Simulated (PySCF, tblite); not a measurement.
**C₃H₉Al₂BrCl₂: geometry, infrared bands and NMR shifts**

Wanted: the infrared bands and NMR shifts of C₃H₉Al₂BrCl₂ (`CC[CH2][Al-]1([Br])[Cl+][AlH2-][Cl+]1`), by calculation.

Programs: tblite 0.8.0 and PySCF 2.14.0, with density-fitted response routines of our own. Each step states its level of theory. These are calculated values for one molecule in the gas phase, unless marked as measured. Atoms are numbered from 0 throughout.

### Step 1. The starting structure

17 atoms, charge 0, multiplicity 1; geometry from: force field or distance geometry start.

Bonds of the start (Å): C0–C1 1.49, C1–C2 1.52, C2–Al3 1.99, Al3–Br4 2.33, Al3–Cl5 2.22, Cl5–Al6 2.22, Al6–Cl7 2.22, Cl7–Al3 2.22, C0–H8 1.12, C0–H9 1.11, C0–H10 1.12, C1–H11 1.10, C1–H12 1.11, C2–H13 1.13, C2–H14 1.09, Al6–H15 1.59, Al6–H16 1.59.

### Step 2. Geometry optimisation with GFN2-xTB

Job settings and geometry (Å):

```
{"job": {"kind": "relax", "xc": "GFN2-xTB", "basis": "xTB"}, "charge": 0, "multiplicity": 1}
C     -2.890600    -0.737700    -0.174800
C     -1.499700    -0.222400    -0.293800
C     -0.872300     0.191200     1.029500
Al     0.962100     0.828800     0.598500
Br     1.137800     2.983100    -0.281000
Cl     2.054700    -0.651100    -0.649800
Al     3.855500    -0.120300     0.532400
Cl     2.473500     0.444300     2.171900
H     -2.950800    -1.860500    -0.182600
H     -3.480200    -0.319900     0.669900
H     -3.442100    -0.423500    -1.094900
H     -0.879700    -0.997400    -0.763700
H     -1.548200     0.652600    -0.971600
H     -1.489800     1.013200     1.488200
H     -0.806000    -0.611000     1.771600
H      4.829800    -1.335000     0.873500
H      4.538700     1.177600    -0.083800
```

Run with:

```bash
OMP_NUM_THREADS=1 python probes_run.py task.json out
```

This one command runs all jobs of the session in turn.

Log:

```text
step      E/eV     max force
  0    -722.99694    2.522
  1    -723.14500    0.692
  2    -723.20287    0.524
  3    -723.23136    0.471
  4    -723.25286    0.387
  5    -723.27229    0.388
  6    -723.29026    0.347
  7    -723.30533    0.335
  8    -723.31799    0.251
  9    -723.32857    0.298
 10    -723.33945    0.306
 11    -723.34948    0.263
 12    -723.35662    0.184
 13    -723.36208    0.177
 14    -723.36789    0.187
 15    -723.37439    0.220
 16    -723.38094    0.220
 17    -723.38680    0.224
 18    -723.39239    0.240
 19    -723.39875    0.191
 20    -723.40597    0.205
 21    -723.41387    0.231
 22    -723.42227    0.225
 23    -723.43014    0.229
 24    -723.43729    0.211
 25    -723.44459    0.220
 26    -723.45244    0.241
 27    -723.46162    0.278
 28    -723.47291    0.397
 29    -723.48535    0.465
 30    -723.49822    0.420
 31    -723.51079    0.255
 32    -723.51988    0.267
 33    -723.52556    0.215
 34    -723.52549    0.379
 35    -723.53322    0.222
 36    -723.53556    0.133
 37    -723.53892    0.118
 38    -723.54015    0.085
 39    -723.54148    0.057
 40    -723.54203    0.051
 41    -723.54244    0.042
 42    -723.54286    0.054
 43    -723.54339    0.052
 44    -723.54394    0.060
 45    -723.54451    0.061
 46    -723.54510    0.055
 47    -723.54573    0.054
 48    -723.54642    0.075
 49    -723.54726    0.076
 50    -723.54836    0.112
 51    -723.54973    0.132
 52    -723.55129    0.108
 53    -723.55291    0.110
 54    -723.55454    0.096
 55    -723.55615    0.090
 56    -723.55756    0.078
 57    -723.55864    0.066
 58    -723.55951    0.059
 59    -723.56026    0.061
 60    -723.56084    0.055
 61    -723.56124    0.042
 62    -723.56153    0.038
 63    -723.56184    0.048
 64    -723.56225    0.059
 65    -723.56278    0.067
 66    -723.56334    0.057
 67    -723.56372    0.039
 68    -723.56399    0.044
 69    -723.56432    0.047
 70    -723.56471    0.050
 71    -723.56520    0.057
 72    -723.56578    0.066
 73    -723.56649    0.071
 74    -723.56727    0.071
 75    -723.56797    0.053
 76    -723.56841    0.052
 77    -723.56875    0.048
 78    -723.56914    0.049
 79    -723.56971    0.064
 80    -723.57028    0.043
 81    -723.57069    0.043
 82    -723.57098    0.040
 83    -723.57126    0.039
 84    -723.57165    0.043
 85    -723.57209    0.041
 86    -723.57248    0.051
 87    -723.57282    0.045
 88    -723.57318    0.043
 89    -723.57362    0.044
 90    -723.57413    0.043
 91    -723.57461    0.059
 92    -723.57512    0.065
 93    -723.57565    0.054
 94    -723.57622    0.054
 95    -723.57675    0.056
 96    -723.57726    0.046
 97    -723.57770    0.050
 98    -723.57808    0.040
 99    -723.57845    0.040
100    -723.57888    0.048
101    -723.57940    0.044
102    -723.58001    0.056
103    -723.58055    0.055
104    -723.58107    0.048
105    -723.58152    0.047
106    -723.58209    0.052
107    -723.58249    0.053
108    -723.58296    0.051
109    -723.58330    0.042
110    -723.58347    0.029
111    -723.58353    0.020
112    -723.58357    0.015
113    -723.58361    0.014
114    -723.58366    0.019
115    -723.58370    0.018
116    -723.58374    0.015
117    -723.58381    0.022
118    -723.58392    0.028
119    -723.58404    0.027
120    -723.58412    0.015
121    -723.58416    0.015
122    -723.58418    0.013
123    -723.58422    0.014
124    -723.58429    0.020
125    -723.58438    0.017
126    -723.58445    0.017
127    -723.58449    0.015
128    -723.58453    0.016
129    -723.58458    0.021
130    -723.58466    0.022
131    -723.58474    0.016
132    -723.58480    0.016
133    -723.58484    0.020
134    -723.58489    0.020
135    -723.58498    0.024
136    -723.58511    0.023
137    -723.58524    0.027
138    -723.58534    0.020
139    -723.58542    0.021
140    -723.58549    0.018
141    -723.58558    0.019
142    -723.58565    0.019
143    -723.58570    0.016
144    -723.58575    0.018
145    -723.58582    0.017
146    -723.58590    0.022
147    -723.58597    0.021
148    -723.58603    0.020
149    -723.58607    0.020
150    -723.58610    0.014
151    -723.58613    0.011
152    -723.58615    0.013
153    -723.58619    0.018
154    -723.58622    0.020
155    -723.58625    0.016
156    -723.58628    0.013
157    -723.58630    0.011
158    -723.58632    0.012
159    -723.58633    0.009
```

Relaxation path: (not every step is listed)

```
step  energy from step 0 (eV)  largest force (eV/Å)
   0                   0.0000                2.5219
   1                  -0.1481                0.6918
   2                  -0.2059                0.5238
   3                  -0.2344                0.4710
   4                  -0.2559                0.3867
   5                  -0.2754                0.3879
   6                  -0.2933                0.3467
   7                  -0.3084                0.3347
   8                  -0.3211                0.2511
  22                  -0.4253                0.2247
  36                  -0.5386                0.1326
  50                  -0.5514                0.1116
  64                  -0.5653                0.0592
  78                  -0.5722                0.0486
  92                  -0.5782                0.0648
 106                  -0.5851                0.0515
 120                  -0.5872                0.0153
 134                  -0.5879                0.0199
 148                  -0.5891                0.0196
 154                  -0.5893                0.0203
 155                  -0.5893                0.0161
 156                  -0.5893                0.0128
 157                  -0.5894                0.0114
 158                  -0.5894                0.0116
 159                  -0.5894                0.0086
```

Close pairs (by a distance rule), those that changed most:

```
   bond  before (Å)  after (Å)  change (Å)
Al3–Br4       2.334      2.255      -0.079
Al6–H15       1.594      1.542      -0.052
Al6–H16       1.591      1.540      -0.051
Cl5–Al6       2.219      2.172      -0.047
  C0–H8       1.124      1.088      -0.036
  C0–C1       1.488      1.524      +0.036
Al6–Cl7       2.217      2.182      -0.035
Al3–Cl5       2.223      2.256      +0.033
```

The next job starts from the end point, and lists it.

### Step 3. Harmonic vibrations with GFN2-xTB

Job settings and geometry (Å):

```
{"job": {"kind": "ir", "xc": "GFN2-xTB", "basis": "xTB"}, "charge": 0, "multiplicity": 1}
C     -2.809962    -0.865225    -0.033022
C     -1.602987     0.007116    -0.355958
C     -0.597947     0.065082     0.812442
Al     0.949261     1.185541     0.289305
Br     0.825403     3.221257    -0.671915
Cl     2.324648    -0.128080    -0.923980
Al     3.687273    -0.263337     0.761561
Cl     2.506742     1.189877     1.882761
H     -2.496584    -1.885234     0.180777
H     -3.335737    -0.478300     0.837631
H     -3.503465    -0.887080    -0.870741
H     -1.104381    -0.381281    -1.250882
H     -1.943379     1.019611    -0.593789
H     -1.137335     0.428913     1.697554
H     -0.302227    -0.965064     1.065513
H      3.504308    -1.639779     1.433099
H      5.029370     0.388015     0.379196
```

Log:

```text
mode    cm-1     km/mol
  1      25.1      0.31
  2      35.4      0.16
  3      49.0      2.72
  4      63.6      1.07
  5      80.5      2.61
  6     103.0      3.38
  7     141.8      1.86
  8     154.9      6.71
  9     192.9     14.25
 10     216.6      4.55
 11     235.5      0.17
 12     264.8     13.53
 13     341.3     44.95
 14     358.2     81.31
 15     382.8      0.91
 16     383.7     14.69
 17     415.4     32.45
 18     452.8     38.19
 19     576.4    125.41
 20     613.4    429.82
 21     677.5     64.42
 22     752.8    406.74
 23     804.0      0.61
 24     929.5      3.51
 25     966.8     14.67
 26    1055.9     24.41
 27    1087.2     22.19
 28    1201.1      8.84
 29    1214.1      1.60
 30    1276.0      0.57
 31    1338.3      6.46
 32    1415.8      1.55
 33    1456.5      6.79
 34    1492.0      0.57
 35    1502.1      3.41
 36    1502.7      1.97
 37    1799.1    133.58
 38    1821.4    291.23
 39    2853.1     33.29
 40    2892.5     14.15
 41    2922.6     48.60
 42    2949.5     48.03
 43    3027.3     40.76
 44    3029.9     35.25
 45    3035.0     31.57
```

Which atoms move in the most intense modes:

```csv
cm⁻¹,km/mol,atoms
358,81.3,"Al3 33 %, Al6 13 %, Cl5 12 %, C0 11 %"
576,125.4,"H13 24 %, H14 19 %, H15 16 %, H16 15 %"
613,429.8,"H15 30 %, H16 27 %, H13 11 %, H14 10 %"
678,64.4,"C2 42 %, Al3 36 %"
753,406.7,"H15 47 %, H16 46 %"
1799,133.6,"H15 79 %, H16 20 %"
1821,291.2,"H16 77 %, H15 18 %"
2923,48.6,"H11 78 %, H12 13 %"
```

### Step 4. NMR shieldings: PBE0/pcSseg-1

Settings changed since step 3:

```diff
@@ -1,2 +1,2 @@
-{"job": {"kind": "ir", "xc": "GFN2-xTB", "basis": "xTB"}, "charge": 0, "multiplicity": 1}
+{"job": {"kind": "nmr", "xc": "PBE0", "basis": "pcSseg-1"}, "charge": 0, "multiplicity": 1}
 C     -2.809962    -0.865225    -0.033022
```

Level: GIAO PBE0/pcSseg-1 NMR shielding, non-relativistic, gas phase.

Log:

```text
coarse grid: 70456 points
cycle   1  E = -4097.9887869003  dE = -5.545e-01  |g| = 8.098e-01  |ddm| = 3.795e+00
cycle   2  E = -4097.9803073721  dE =  8.480e-03  |g| = 5.953e-01  |ddm| = 1.051e+00
cycle   3  E = -4098.0502611480  dE = -6.995e-02  |g| = 1.745e-01  |ddm| = 7.037e-01
cycle   4  E = -4098.0580888200  dE = -7.828e-03  |g| = 2.940e-02  |ddm| = 1.757e-01
cycle   5  E = -4098.0582183546  dE = -1.295e-04  |g| = 7.477e-03  |ddm| = 2.867e-02
cycle   6  E = -4098.0582321793  dE = -1.382e-05  |g| = 1.662e-03  |ddm| = 8.334e-03
cycle   7  E = -4098.0582327680  dE = -5.887e-07  |g| = 5.066e-04  |ddm| = 2.135e-03
final grid: 142320 points
cycle   8  E = -4098.0581077913  dE = -1.144e-07  |g| = 6.197e-04  |ddm| = 2.599e-03
cycle   9  E = -4098.0581077596  dE =  3.173e-08  |g| = 7.594e-04  |ddm| = 1.465e-03
cycle  10  E = -4098.0581078702  dE = -1.106e-07  |g| = 4.163e-05  |ddm| = 7.621e-04
cycle  11  E = -4098.0581078706  dE = -4.220e-10  |g| = 1.103e-05  |ddm| = 5.407e-05
converged SCF energy = -4098.0581078706

GIAO shielding tensors (ppm)
atom      isotropic    diamagn.    paramagn.     s11        s22        s33       span
  0 C      164.783     244.907     -80.123    149.059    156.667    188.624     39.565
  1 C      165.658     249.174     -83.516    159.135    164.875    172.965     13.830
  2 C      163.450     253.350     -89.900    149.643    157.285    183.423     33.779
  3 Al     420.027     795.293    -375.266    352.594    368.364    539.124    186.530
  4 Br    2651.943    3125.088    -473.145   2445.863   2620.977   2888.988    443.125
  5 Cl     896.626    1152.730    -256.104    807.047    876.956   1005.876    198.829
  6 Al     416.032     795.212    -379.180    362.952    379.772    505.371    142.419
  7 Cl     891.176    1150.169    -258.993    797.459    878.027    998.043    200.584
  8 H       30.775      29.468       1.307     26.483     29.197     36.645     10.163
  9 H       30.772      28.711       2.061     26.646     28.905     36.765     10.119
 10 H       30.298      27.631       2.667     25.180     27.365     38.350     13.170
 11 H       30.382      33.338      -2.955     24.375     32.510     34.262      9.887
 12 H       30.223      31.952      -1.729     23.272     32.326     35.072     11.800
 13 H       30.974      32.495      -1.521     26.709     30.514     35.698      8.989
 14 H       31.040      34.072      -3.031     26.578     31.430     35.113      8.536
 15 H       27.202      29.006      -1.804     23.817     24.383     33.405      9.588
 16 H       27.192      27.625      -0.433     23.839     23.922     33.815      9.976
```

It took 1.7 min on 1 thread of Arm Neoverse N1, shared host; peak memory 1.1 GiB.

The references, computed at this level on geometries of the same kind, shield at (ppm): 1H TMS 31.72, 13C TMS 186.9, 27Al AlH4- 490.0, 35Cl HCl 950, 79Br HBr 2622. Their shielding less the atom's gives the shift. The references are single molecules in the gas phase. Shifts against hydride references such as AlH4− lie on their own scale. Atoms listed in one row are averaged.

| atoms | environment | σ (ppm) | δ (ppm) |
| --- | --- | --- | --- |
| C2 | sp3 CH2 bonded to Al | 163.5 | 23.5 |
| C0 | methyl carbon | 164.8 | 22.1 |
| C1 | sp3 CH2 | 165.7 | 21.3 |
| H16 | hydrogen on an aluminium bonded to 2 Cl, in a 4-membered ring | 27.19 | 4.52 |
| H15 | hydrogen on an aluminium bonded to 2 Cl, in a 4-membered ring | 27.20 | 4.52 |
| H11, H12 | hydrogen on an sp3 CH2 | 30.30 | 1.41 |
| H8, H9, H10 | hydrogen on a methyl carbon | 30.62 | 1.10 |
| H13, H14 | hydrogen on an sp3 CH2 bonded to Al | 31.01 | 0.71 |
| Al6 | aluminium bonded to 2 Cl, 2 H, in a 4-membered ring | 416.0 | 73.9 |
| Al3 | aluminium bonded to C, Br, 2 Cl, in a 4-membered ring | 420.0 | 69.9 |
| Br4 | bromine bonded to Al | 2652 | -30 |
| Cl5, Cl7 | chlorine bonded to 2 Al, in a 4-membered ring | 894 | 56 |

Charges from the same density, by scheme (e):

```csv
atoms,Mulliken,IAO,Hirshfeld,ESP fit
C0,-0.25,-0.41,-0.12,-0.51
C1,-0.32,-0.23,-0.07,0.29
C2,-0.58,-0.61,-0.22,-0.07
Al3,1.02,0.81,0.39,0.23
Br4,-0.37,-0.28,-0.18,-0.17
"Cl5, Cl7",-0.33,-0.22,-0.03,-0.14
Al6,0.69,0.65,0.35,0.73
```

Mayer bond orders: C0–C1 1.06, C1–C2 1.01, C2–Al3 0.88, Al3–Br4 1.01, Al3–Cl5 0.49, Cl5–Al6 0.56, Al6–Cl7 0.55, Cl7–Al3 0.53.

### Step 5. Summary of results

| quantity | value |
| --- | --- |
| strongest single infrared mode (GFN2-xTB) | 613 cm⁻¹, 430 km/mol |
| zero-point energy (GFN2-xTB) | 68.7 kcal/mol |
| 13C shifts against TMS (PBE0/pcSseg-1) | 23.5, 22.1, 21.3 ppm |
| 1H shifts against TMS (PBE0/pcSseg-1, means over atoms taken as alike) | 4.52, 4.52, 1.41, 1.10, 0.71 ppm |
| 27Al shifts against AlH4- (PBE0/pcSseg-1) | 73.9, 69.9 ppm |
| 79Br shifts against HBr (PBE0/pcSseg-1) | -30 ppm |
| 35Cl shifts against HCl (PBE0/pcSseg-1, means over atoms taken as alike) | 56 ppm |

In words: The optimisation took 159 steps and gained 0.589 eV; among the close pairs (by a distance rule), Al3–Br4 changed most, from 2.334 to 2.255 Å. No mode is imaginary among the 45: a minimum at this level. The strongest single mode, at 613 cm⁻¹, is carried by H15, H16, H13, H14. Unscaled tight-binding wavenumbers are off by several per cent, some by more. Its intensities can rank the bands wrongly. At PBE0/pcSseg-1: The largest span, 443 ppm, is at Br4, where the paramagnetic term is -473 ppm. Spin-orbit coupling is left out, which matters for shieldings and couplings at and beside the heavy atoms.
